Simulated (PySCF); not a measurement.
**C₄H₈OSi: core binding energies at several levels of theory**

Aim: compute the core binding energies of C₄H₈OSi (`[SiH3]OC1=CCC1`) at several levels, and see how far they spread and what each costs.

Computed with PySCF 2.14.0, with density-fitted response routines of our own, on a single molecule in the gas phase. Atoms count from 0, in the outputs and in this text.

**1. The starting structure**

14 atoms, charge 0, multiplicity 1; geometry from: GFN2-xTB. The atoms were then displaced at random by about 0.01 Å, so the start is not that level's minimum.

Bonds of the start (Å): Si0–O1 1.66, O1–C2 1.35, C2–C3 1.31, C3–C4 1.54, C4–C5 1.56, C5–C2 1.50, Si0–H6 1.45, Si0–H7 1.44, Si0–H8 1.47, C3–H9 1.07, C4–H10 1.11, C4–H11 1.07, C5–H12 1.09, C5–H13 1.08.

**2. Relaxing the molecule at PBE0-D3(BJ)/def2-SVP**

What the job is given:

```
{"job": {"xc": "PBE0", "basis": "def2-SVP", "d3": "d3bj", "grid": 1, "shake": 0.01, "kind": "geom"}, "charge": 0, "multiplicity": 1}
Si     2.635220     0.021180     0.553980
O      1.145550     0.733660     0.359810
C     -0.100440     0.225680     0.288090
C     -0.598900    -0.980930     0.345170
C     -2.035850    -0.455100     0.172940
C     -1.389640     0.964840     0.120920
H      2.903150    -0.878760    -0.550640
H      2.696160    -0.676870     1.811940
H      3.434910     1.251600     0.544370
H     -0.253090    -1.982120     0.474410
H     -2.703660    -0.610030     1.042440
H     -2.536800    -0.751190    -0.723090
H     -1.683850     1.638310     0.929420
H     -1.519910     1.484660    -0.817460
```

The run is started by

```console
> OMP_NUM_THREADS=1 python probes_run.py task.json out
```

This one command runs all jobs of the session in turn.

The log of the run:

```text
step   0  E = -521.27281875  max force = 0.044914
step   1  E = -521.28145299  max force = 0.006082
step   2  E = -521.28173123  max force = 0.005610
step   3  E = -521.28186504  max force = 0.002137
step   4  E = -521.28190337  max force = 0.001008
step   5  E = -521.28192303  max force = 0.000383
step   6  E = -521.28192524  max force = 0.000233
optimisation converged
```

It took 64 s on 1 thread of Arm Neoverse N1, shared host; peak memory 0.5 GiB.

Relaxation path:

```csv
step,energy from step 0 (eV),largest force component (eV/Å)
0,0.0000,2.3096
1,-0.2349,0.3127
2,-0.2425,0.2885
3,-0.2462,0.1099
4,-0.2472,0.0518
5,-0.2477,0.0197
6,-0.2478,0.0120
```

Close pairs (by a distance rule), those that changed most:

```csv
bond,before (Å),after (Å),change (Å)
Si0–H7,1.440,1.492,+0.053
Si0–H6,1.450,1.493,+0.043
C2–C3,1.307,1.347,+0.040
C4–H11,1.068,1.103,+0.034
C3–C4,1.540,1.514,-0.026
C3–H9,1.067,1.092,+0.025
Si0–O1,1.663,1.687,+0.024
C5–H13,1.081,1.102,+0.021
```

The final coordinates are the input of the step that follows.

```csv
at the end point,value
point group (found at 0.08 Å tolerance),Cs
"rotational constants (GHz, main isotopes)","9.114, 1.594, 1.404"
dipole moment (D),0.60
```

**3. Core-electron binding energies: SCAN, X2C**

What the job is given:

```
{"job": {"kind": "xps"}, "charge": 0, "multiplicity": 1}
Si     2.393774    -0.136215     0.452247
O      0.915556     0.656385     0.271645
C     -0.258679     0.018997     0.206026
C     -0.681786    -1.258548     0.265185
C     -2.128393    -0.849849     0.085940
C     -1.618574     0.622697     0.020272
H      2.610134    -1.073205    -0.689192
H      2.409467    -0.901856     1.733244
H      3.420632     0.936550     0.461646
H     -0.191708    -2.226078     0.391498
H     -2.796968    -1.059307     0.937499
H     -2.616213    -1.201170    -0.838662
H     -1.962070     1.276844     0.837794
H     -1.781845     1.135548    -0.941353
```

Method: delta-SCF UKS SCAN, pcX-2 on the ionised atom, pcseg-1 elsewhere, spin-free X2C.

The log of the run:

```text
ground state, core basis on atom 0 (Si), 170 functions
  cycle   1  E = -522.43888466  |g| = 6.37e-01
  cycle   2  E = -522.29737194  |g| = 1.04e+00
  cycle   3  E = -522.52020964  |g| = 1.74e-01
  cycle   4  E = -522.52535125  |g| = 8.03e-02
  cycle   5  E = -522.52688795  |g| = 2.87e-02
  cycle   6  E = -522.52710414  |g| = 7.60e-03
  cycle   7  E = -522.52712061  |g| = 1.00e-03
  cycle   8  E = -522.52712035  |g| = 6.59e-04
  cycle   9  E = -522.52711821  |g| = 6.98e-05
  E(ground) = -522.52900375 Eh
hole in Si 1s of atom 0
  cycle   1  E = -453.57073596  |g| = 4.35e+00
  cycle   2  E = -452.60511528  |g| = 2.38e+00
  cycle   3  E = -452.57377350  |g| = 1.86e+00
  cycle   4  E = -454.44399120  |g| = 6.29e-01
  cycle   5  E = -454.51322069  |g| = 5.14e-01
  cycle   6  E = -454.61077579  |g| = 1.47e-01
  cycle   7  E = -454.62087399  |g| = 5.50e-02
  cycle   8  E = -454.62221521  |g| = 2.56e-02
  cycle   9  E = -454.62254523  |g| = 4.35e-03
  cycle  10  E = -454.62255384  |g| = 1.47e-03
  cycle  11  E = -454.62255551  |g| = 5.54e-04
  cycle  12  E = -454.62255488  |g| = 1.29e-04
  E(ion) = -454.63185283 Eh   <S^2> = 0.7524   hole on atom = 1.000   binding energy = 1847.576 eV
hole in Si 2p of atom 0
  cycle   1  E = -518.23109607  |g| = 1.23e+00
  cycle   2  E = -517.03857675  |g| = 1.48e+00
  cycle   3  E = -518.20724836  |g| = 7.67e-01
  cycle   4  E = -518.51423570  |g| = 2.41e-01
  cycle   5  E = -518.52371869  |g| = 2.42e-01
  cycle   6  E = -518.54758359  |g| = 6.18e-02
  cycle   7  E = -518.54938705  |g| = 2.44e-02
  cycle   8  E = -518.54965280  |g| = 8.94e-03
  cycle   9  E = -518.54969184  |g| = 1.54e-03
  cycle  10  E = -518.54969235  |g| = 6.49e-04
  cycle  11  E = -518.54969269  |g| = 1.56e-04
  E(ion) = -518.56195557 Eh   <S^2> = 0.7517   hole on atom = 1.003   binding energy = 107.949 eV
  2p3/2 = 107.697 eV   2p1/2 = 108.323 eV
ground state, core basis on atom 1 (O), 159 functions
  cycle   1  E = -522.46128464  |g| = 1.04e-01
  cycle   2  E = -522.45940644  |g| = 1.09e-01
  cycle   3  E = -522.46075116  |g| = 7.15e-02
  cycle   4  E = -522.46178364  |g| = 1.62e-02
  cycle   5  E = -522.46185050  |g| = 3.25e-03
  cycle   6  E = -522.46185371  |g| = 4.62e-04
  E(ground) = -522.50223726 Eh
hole in O 1s of atom 1
  cycle   1  E = -501.83328260  |g| = 2.23e+00
  cycle   2  E = -500.84015114  |g| = 2.47e+00
  cycle   3  E = -502.35891045  |g| = 7.72e-01
  cycle   4  E = -502.47681088  |g| = 5.99e-01
  cycle   5  E = -502.66716408  |g| = 9.10e-02
  cycle   6  E = -502.66974255  |g| = 4.56e-02
  cycle   7  E = -502.67082149  |g| = 6.63e-03
  cycle   8  E = -502.67084795  |g| = 2.24e-03
  cycle   9  E = -502.67085274  |g| = 1.54e-03
  cycle  10  E = -502.67085655  |g| = 1.10e-03
  cycle  11  E = -502.67086605  |g| = 8.90e-04
  cycle  12  E = -502.67087403  |g| = 5.53e-04
  cycle  13  E = -502.67087821  |g| = 2.16e-04
  E(ion) = -502.71148112 Eh   <S^2> = 0.7664   hole on atom = 1.000   binding energy = 538.534 eV
ground state, core basis on atom 2 (C), 159 functions
  cycle   1  E = -522.43184346  |g| = 1.06e-01
  cycle   2  E = -522.42707652  |g| = 1.80e-01
  cycle   3  E = -522.43306656  |g| = 3.03e-02
  cycle   4  E = -522.43311917  |g| = 2.63e-02
  cycle   5  E = -522.43329862  |g| = 1.44e-03
  cycle   6  E = -522.43330168  |g| = 4.51e-04
  E(ground) = -522.47696017 Eh
hole in C 1s of atom 2
  cycle   1  E = -511.12996389  |g| = 1.52e+00
  cycle   2  E = -509.74884025  |g| = 2.27e+00
  cycle   3  E = -511.59389102  |g| = 4.91e-01
  cycle   4  E = -511.59971406  |g| = 4.68e-01
  cycle   5  E = -511.70316609  |g| = 1.24e-01
  cycle   6  E = -511.70936718  |g| = 3.17e-02
  cycle   7  E = -511.70999596  |g| = 1.41e-02
  cycle   8  E = -511.71030258  |g| = 8.10e-03
  cycle   9  E = -511.71045596  |g| = 6.11e-03
  cycle  10  E = -511.71053560  |g| = 3.55e-03
  cycle  11  E = -511.71055129  |g| = 1.04e-03
  cycle  12  E = -511.71055219  |g| = 6.26e-04
  cycle  13  E = -511.71055306  |g| = 2.51e-04
  E(ion) = -511.75300553 Eh   <S^2> = 0.8446   hole on atom = 1.000   binding energy = 291.814 eV
ground state, core basis on atom 3 (C), 159 functions
  cycle   1  E = -522.43069664  |g| = 5.98e-02
  cycle   2  E = -522.43033661  |g| = 4.33e-02
  cycle   3  E = -522.43028089  |g| = 4.56e-02
  cycle   4  E = -522.43080456  |g| = 1.05e-02
  cycle   5  E = -522.43082567  |g| = 1.29e-03
  cycle   6  E = -522.43082646  |g| = 3.38e-04
  E(ground) = -522.47430573 Eh
hole in C 1s of atom 3
  cycle   1  E = -511.19785185  |g| = 1.52e+00
  cycle   2  E = -510.18885713  |g| = 2.05e+00
  cycle   3  E = -511.64640447  |g| = 5.77e-01
  cycle   4  E = -511.70252423  |g| = 4.54e-01
  cycle   5  E = -511.78163165  |g| = 8.76e-02
  cycle   6  E = -511.78444637  |g| = 2.70e-02
  cycle   7  E = -511.78481053  |g| = 1.01e-02
  cycle   8  E = -511.78486935  |g| = 4.23e-03
  cycle   9  E = -511.78488092  |g| = 2.11e-03
  cycle  10  E = -511.78488903  |g| = 1.05e-03
  cycle  11  E = -511.78488913  |g| = 2.34e-04
  E(ion) = -511.82774886 Eh   <S^2> = 0.7816   hole on atom = 1.000   binding energy = 289.708 eV
ground state, core basis on atom 4 (C), 159 functions
  cycle   1  E = -522.42966182  |g| = 5.92e-02
  cycle   2  E = -522.42935430  |g| = 4.00e-02
  cycle   3  E = -522.42923380  |g| = 4.54e-02
  cycle   4  E = -522.42975619  |g| = 1.01e-02
  cycle   5  E = -522.42977911  |g| = 7.64e-04
  cycle   6  E = -522.42977824  |g| = 3.04e-04
  E(ground) = -522.47259387 Eh
hole in C 1s of atom 4
  cycle   1  E = -511.18049595  |g| = 1.51e+00
  cycle   2  E = -510.37789785  |g| = 1.92e+00
  cycle   3  E = -511.66216888  |g| = 4.47e-01
  cycle   4  E = -511.66612508  |g| = 4.25e-01
  cycle   5  E = -511.74774082  |g| = 6.84e-02
  cycle   6  E = -511.74940305  |g| = 2.24e-02
  cycle   7  E = -511.74964079  |g| = 9.79e-03
  cycle   8  E = -511.74968760  |g| = 4.80e-03
  cycle   9  E = -511.74970296  |g| = 1.96e-03
  cycle  10  E = -511.74970658  |g| = 8.96e-04
  cycle  11  E = -511.74971025  |g| = 4.08e-04
  E(ion) = -511.79186545 Eh   <S^2> = 0.7718   hole on atom = 1.000   binding energy = 290.637 eV
ground state, core basis on atom 5 (C), 159 functions
  cycle   1  E = -522.42942360  |g| = 5.83e-02
  cycle   2  E = -522.42931717  |g| = 2.77e-02
  cycle   3  E = -522.42926172  |g| = 3.08e-02
  cycle   4  E = -522.42948544  |g| = 1.06e-02
  cycle   5  E = -522.42951054  |g| = 5.35e-04
  cycle   6  E = -522.42951190  |g| = 2.49e-04
  E(ground) = -522.47276422 Eh
hole in C 1s of atom 5
  cycle   1  E = -511.17974528  |g| = 1.51e+00
  cycle   2  E = -510.37435159  |g| = 1.92e+00
  cycle   3  E = -511.67259412  |g| = 4.10e-01
  cycle   4  E = -511.70000596  |g| = 2.98e-01
  cycle   5  E = -511.74395904  |g| = 8.99e-02
  cycle   6  E = -511.74661939  |g| = 5.16e-02
  cycle   7  E = -511.74767686  |g| = 1.00e-02
  cycle   8  E = -511.74772274  |g| = 5.50e-03
  cycle   9  E = -511.74774530  |g| = 1.81e-03
  cycle  10  E = -511.74775310  |g| = 1.03e-03
  cycle  11  E = -511.74775469  |g| = 5.76e-04
  cycle  12  E = -511.74775672  |g| = 4.10e-04
  E(ion) = -511.79034823 Eh   <S^2> = 0.7720   hole on atom = 1.000   binding energy = 290.683 eV
```

It took 80 s on 1 thread of Arm Neoverse N1, shared host; peak memory 0.58 GiB.

Binding energies by hole, beside the orbital energy of the ground state; the difference holds orbital relaxation and, for a density functional, its self-interaction error:

```csv
hole,stands for,environment,ΔSCF (eV; 2p as the shell's mean),−ε (eV),⟨S²⟩
Si1s on Si0,Si0,"silicon bonded to O, 3 H",1847.58,1794.2,0.752
Si2p on Si0,Si0,"silicon bonded to O, 3 H",107.91,97.0,0.752
O1s on O1,O1,"oxygen bonded to C, Si",538.53,517.3,0.766
C1s on C2,C2,alkene carbon bearing oxygen,291.81,275.2,0.845
C1s on C3,C3,β carbon of an enol-ether or enamine type C=C,289.71,273.3,0.782
C1s on C4,C4,allylic sp3 CH2,290.64,273.8,0.772
C1s on C5,C5,allylic sp3 CH2,290.68,273.8,0.772
```

With the spin-orbit splitting: Si0 2p3/2 107.70, 2p1/2 108.32 eV. The table gives each 2p level as the mean over the whole 2p shell (two parts 2p3/2, one part 2p1/2), which differs a little from the single hole in the log.

**4. X-ray photoelectron lines: B3LYP, X2C**

Settings changed since step 3:

```diff
@@ -1,2 +1,2 @@
-{"job": {"kind": "xps"}, "charge": 0, "multiplicity": 1}
+{"job": {"kind": "xps", "xc": "B3LYP"}, "charge": 0, "multiplicity": 1}
 Si     2.393774    -0.136215     0.452247
```

Method: delta-SCF UKS B3LYP, pcX-2 on the ionised atom, pcseg-1 elsewhere, spin-free X2C.

The log of the run:

```text
ground state, core basis on atom 0 (Si), 170 functions
  cycle   1  E = -522.56826649  |g| = 6.13e-01
  cycle   2  E = -522.46697775  |g| = 9.54e-01
  cycle   3  E = -522.64083960  |g| = 1.27e-01
  cycle   4  E = -522.64359485  |g| = 5.85e-02
  cycle   5  E = -522.64439796  |g| = 1.69e-02
  cycle   6  E = -522.64446582  |g| = 3.90e-03
  cycle   7  E = -522.64446837  |g| = 3.46e-04
  E(ground) = -522.64452404 Eh
hole in Si 1s of atom 0
  cycle   1  E = -453.72622838  |g| = 4.39e+00
  cycle   2  E = -452.89325575  |g| = 2.32e+00
  cycle   3  E = -453.33095090  |g| = 1.63e+00
  cycle   4  E = -454.65676060  |g| = 5.58e-01
  cycle   5  E = -454.72567219  |g| = 4.12e-01
  cycle   6  E = -454.79001815  |g| = 9.82e-02
  cycle   7  E = -454.79456630  |g| = 2.93e-02
  cycle   8  E = -454.79495259  |g| = 1.14e-02
  cycle   9  E = -454.79501336  |g| = 1.75e-03
  cycle  10  E = -454.79501518  |g| = 3.97e-04
  E(ion) = -454.79506677 Eh   <S^2> = 0.7518   hole on atom = 1.000   binding energy = 1846.278 eV
hole in Si 2p of atom 0
  cycle   1  E = -518.35628427  |g| = 1.22e+00
  cycle   2  E = -517.26200223  |g| = 1.43e+00
  cycle   3  E = -518.38956074  |g| = 7.04e-01
  cycle   4  E = -518.64808801  |g| = 2.07e-01
  cycle   5  E = -518.66102999  |g| = 1.91e-01
  cycle   6  E = -518.67586864  |g| = 4.76e-02
  cycle   7  E = -518.67693908  |g| = 1.47e-02
  cycle   8  E = -518.67702470  |g| = 6.75e-03
  cycle   9  E = -518.67704578  |g| = 7.27e-04
  cycle  10  E = -518.67704611  |g| = 4.10e-04
  E(ion) = -518.67709404 Eh   <S^2> = 0.7521   hole on atom = 1.002   binding energy = 107.959 eV
  2p3/2 = 107.709 eV   2p1/2 = 108.329 eV
ground state, core basis on atom 1 (O), 159 functions
  cycle   1  E = -522.60391500  |g| = 7.08e-02
  cycle   2  E = -522.60347117  |g| = 5.89e-02
  cycle   3  E = -522.60380628  |g| = 4.27e-02
  cycle   4  E = -522.60416119  |g| = 6.20e-03
  cycle   5  E = -522.60417106  |g| = 1.67e-03
  cycle   6  E = -522.60417072  |g| = 1.69e-04
  E(ground) = -522.60391482 Eh
hole in O 1s of atom 1
  cycle   1  E = -501.99069007  |g| = 2.24e+00
  cycle   2  E = -501.27162468  |g| = 2.37e+00
  cycle   3  E = -502.65254680  |g| = 5.98e-01
  cycle   4  E = -502.70718848  |g| = 4.74e-01
  cycle   5  E = -502.82122096  |g| = 5.61e-02
  cycle   6  E = -502.82218499  |g| = 2.54e-02
  cycle   7  E = -502.82251038  |g| = 2.72e-03
  cycle   8  E = -502.82251345  |g| = 8.71e-04
  cycle   9  E = -502.82251354  |g| = 3.67e-04
  E(ion) = -502.82213672 Eh   <S^2> = 0.7570   hole on atom = 1.000   binding energy = 538.290 eV
ground state, core basis on atom 2 (C), 159 functions
  cycle   1  E = -522.57640200  |g| = 7.75e-02
  cycle   2  E = -522.57495285  |g| = 1.11e-01
  cycle   3  E = -522.57713949  |g| = 1.45e-02
  cycle   4  E = -522.57714590  |g| = 1.19e-02
  cycle   5  E = -522.57718059  |g| = 8.54e-04
  cycle   6  E = -522.57718140  |g| = 2.44e-04
  E(ground) = -522.57696208 Eh
hole in C 1s of atom 2
  cycle   1  E = -511.27809052  |g| = 1.53e+00
  cycle   2  E = -510.24785802  |g| = 2.11e+00
  cycle   3  E = -511.77638967  |g| = 4.01e-01
  cycle   4  E = -511.80646488  |g| = 2.96e-01
  cycle   5  E = -511.84645072  |g| = 8.72e-02
  cycle   6  E = -511.84927003  |g| = 2.30e-02
  cycle   7  E = -511.84953245  |g| = 4.90e-03
  cycle   8  E = -511.84958489  |g| = 2.94e-03
  cycle   9  E = -511.84961001  |g| = 2.00e-03
  cycle  10  E = -511.84962621  |g| = 8.41e-04
  cycle  11  E = -511.84962756  |g| = 3.05e-04
  E(ion) = -511.84939362 Eh   <S^2> = 0.7817   hole on atom = 1.000   binding energy = 291.912 eV
ground state, core basis on atom 3 (C), 159 functions
  cycle   1  E = -522.57481300  |g| = 4.52e-02
  cycle   2  E = -522.57458001  |g| = 3.68e-02
  cycle   3  E = -522.57473209  |g| = 2.67e-02
  cycle   4  E = -522.57490382  |g| = 5.21e-03
  cycle   5  E = -522.57491044  |g| = 4.72e-04
  E(ground) = -522.57448107 Eh
hole in C 1s of atom 3
  cycle   1  E = -511.34488882  |g| = 1.52e+00
  cycle   2  E = -510.54291045  |g| = 1.95e+00
  cycle   3  E = -511.83920260  |g| = 4.56e-01
  cycle   4  E = -511.87484913  |g| = 3.57e-01
  cycle   5  E = -511.92244797  |g| = 5.61e-02
  cycle   6  E = -511.92358713  |g| = 1.85e-02
  cycle   7  E = -511.92376490  |g| = 4.24e-03
  cycle   8  E = -511.92377724  |g| = 1.90e-03
  cycle   9  E = -511.92378197  |g| = 9.69e-04
  cycle  10  E = -511.92378324  |g| = 3.75e-04
  E(ion) = -511.92341010 Eh   <S^2> = 0.7663   hole on atom = 1.000   binding energy = 289.830 eV
ground state, core basis on atom 4 (C), 159 functions
  cycle   1  E = -522.57315462  |g| = 4.28e-02
  cycle   2  E = -522.57312888  |g| = 1.83e-02
  cycle   3  E = -522.57315453  |g| = 1.47e-02
  cycle   4  E = -522.57320658  |g| = 9.16e-04
  cycle   5  E = -522.57320825  |g| = 2.67e-04
  E(ground) = -522.57286230 Eh
hole in C 1s of atom 4
  cycle   1  E = -511.32840588  |g| = 1.52e+00
  cycle   2  E = -510.71176120  |g| = 1.82e+00
  cycle   3  E = -511.84224151  |g| = 3.34e-01
  cycle   4  E = -511.85877920  |g| = 2.65e-01
  cycle   5  E = -511.88885356  |g| = 4.11e-02
  cycle   6  E = -511.88953122  |g| = 1.14e-02
  cycle   7  E = -511.88960002  |g| = 2.80e-03
  cycle   8  E = -511.88960528  |g| = 1.54e-03
  cycle   9  E = -511.88960689  |g| = 8.63e-04
  cycle  10  E = -511.88960812  |g| = 1.86e-04
  E(ion) = -511.88917491 Eh   <S^2> = 0.7608   hole on atom = 1.000   binding energy = 290.718 eV
ground state, core basis on atom 5 (C), 159 functions
  cycle   1  E = -522.57302046  |g| = 4.31e-02
  cycle   2  E = -522.57295019  |g| = 2.32e-02
  cycle   3  E = -522.57295947  |g| = 2.19e-02
  cycle   4  E = -522.57307335  |g| = 5.54e-03
  cycle   5  E = -522.57308117  |g| = 5.25e-04
  cycle   6  E = -522.57308095  |g| = 1.62e-04
  E(ground) = -522.57301508 Eh
hole in C 1s of atom 5
  cycle   1  E = -511.32827478  |g| = 1.52e+00
  cycle   2  E = -510.71096066  |g| = 1.82e+00
  cycle   3  E = -511.84409856  |g| = 3.20e-01
  cycle   4  E = -511.86971188  |g| = 1.96e-01
  cycle   5  E = -511.88734166  |g| = 4.46e-02
  cycle   6  E = -511.88804722  |g| = 2.45e-02
  cycle   7  E = -511.88828873  |g| = 3.96e-03
  cycle   8  E = -511.88829677  |g| = 1.86e-03
  cycle   9  E = -511.88830004  |g| = 5.98e-04
  cycle  10  E = -511.88829952  |g| = 1.67e-04
  E(ion) = -511.88816676 Eh   <S^2> = 0.7606   hole on atom = 1.000   binding energy = 290.750 eV
```

Wall time 96 s (1 thread of Arm Neoverse N1, shared host); peak memory 0.65 GiB.

Binding energies by hole, beside the orbital energy of the ground state; the difference holds orbital relaxation and, for a density functional, its self-interaction error:

```csv
hole,stands for,environment,ΔSCF (eV; 2p as the shell's mean),−ε (eV),⟨S²⟩
Si1s on Si0,Si0,"silicon bonded to O, 3 H",1846.28,1803.7,0.752
Si2p on Si0,Si0,"silicon bonded to O, 3 H",107.92,99.6,0.752
O1s on O1,O1,"oxygen bonded to C, Si",538.29,521.5,0.757
C1s on C2,C2,alkene carbon bearing oxygen,291.91,278.6,0.782
C1s on C3,C3,β carbon of an enol-ether or enamine type C=C,289.83,276.7,0.766
C1s on C4,C4,allylic sp3 CH2,290.72,277.1,0.761
C1s on C5,C5,allylic sp3 CH2,290.75,277.1,0.761
```

With the spin-orbit splitting: Si0 2p3/2 107.71, 2p1/2 108.33 eV. The table gives each 2p level as the mean over the whole 2p shell (two parts 2p3/2, one part 2p1/2), which differs a little from the single hole in the log.

(Part 1 of 4 ends here.)
